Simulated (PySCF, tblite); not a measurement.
# CH9Ge3N: geometry, infrared bands and NMR shifts

Aim: predict the infrared bands and NMR shifts of CH9Ge3N (`[H]/N=[CH]\[GeH]([GeH3])[GeH3]`).

The runs use tblite 0.8.0 and PySCF 2.14.0, with density-fitted response routines of our own; the level of theory stands in each step. All values are computed, except where a source is named. Atoms count from 0, in the outputs and in this text.

### 1 The starting structure

14 atoms, charge 0, multiplicity 1; geometry from: force field or distance geometry start.

Bonds of the start (Å): N0–C1 1.27, C1–Ge2 1.91, Ge2–Ge3 2.39, Ge2–Ge4 2.39, N0–H5 1.03, C1–H6 1.08, Ge2–H7 1.56, Ge3–H8 1.54, Ge3–H9 1.53, Ge3–H10 1.56, Ge4–H11 1.55, Ge4–H12 1.54, Ge4–H13 1.56.

### 2 Optimising the geometry with GFN2-xTB

Job settings and geometry (Å):

```
{"job": {"kind": "relax", "xc": "GFN2-xTB", "basis": "xTB"}, "charge": 0, "multiplicity": 1}
N     -0.897000    -2.233000     0.944500
C     -0.786800    -1.874600    -0.271600
Ge    -0.072900    -0.167900    -0.738200
Ge    -1.420800     1.658400    -0.000600
Ge     2.118600     0.174200     0.159300
H     -0.634700    -1.595800     1.711100
H     -1.077500    -2.559300    -1.061200
H      0.090900    -0.098300    -2.284800
H     -2.889100     1.220800    -0.115100
H     -1.145900     2.869600    -0.898800
H     -1.055900     1.949400     1.491700
H      2.408000    -0.965600     1.166300
H      2.212500     1.531300     0.889000
H      3.149800     0.090300    -1.013700
```

Started as:

```console
> OMP_NUM_THREADS=1 python probes_run.py task.json out
```

The driver reads the jobs from task.json and runs them one after another.

**Question.** This job is followed by: GFN2-xTB harmonic vibrations, gas phase; GIAO PBE0/pcSseg-1 NMR shielding, non-relativistic, gas phase. What will the session give for the following? strongest single infrared mode (GFN2-xTB); zero-point energy (GFN2-xTB); 13C shifts against TMS (PBE0/pcSseg-1); 1H shifts against TMS (PBE0/pcSseg-1, means over atoms taken as alike); 15N shifts against NH3 (PBE0/pcSseg-1); 73Ge shifts against GeMe4 (PBE0/pcSseg-1, means over atoms taken as alike).

The runs gave:

| quantity | value |
| --- | --- |
| strongest single infrared mode (GFN2-xTB) | 780 cm⁻¹, 849 km/mol |
| zero-point energy (GFN2-xTB) | 50.1 kcal/mol |
| 13C shifts against TMS (PBE0/pcSseg-1) | 183.1 ppm |
| 1H shifts against TMS (PBE0/pcSseg-1, means over atoms taken as alike) | 13.35, 9.27, 4.44, 3.35 ppm |
| 15N shifts against NH3 (PBE0/pcSseg-1) | 441.6 ppm |
| 73Ge shifts against GeMe4 (PBE0/pcSseg-1, means over atoms taken as alike) | -270, -364 ppm |

What this shows: The optimisation took 119 steps and gained 0.409 eV; among the close pairs (by a distance rule), C1–Ge2 changed most, from 1.908 to 2.000 Å. The lowest mode is imaginary (30i cm⁻¹), so the xTB geometry is not a minimum. The strongest single mode, at 780 cm⁻¹, has its largest shares on H10, H9, H8 and H12 (the list is cut at 4 atoms). GFN2-xTB is a fitted tight-binding method: band positions and strengths are rough. Its intensities can rank the bands wrongly. At PBE0/pcSseg-1: The widest tensor belongs to N0: span 868 ppm, with a paramagnetic part of -498 ppm. Spin-orbit coupling is left out, which matters for shieldings and couplings at and beside the heavy atoms.

Wall time with 14 atoms in the input: PBE0/pcSseg-1 NMR shielding in PySCF, 44 s, on one thread of Arm Neoverse V1. The hosts were shared, so the times are rough.
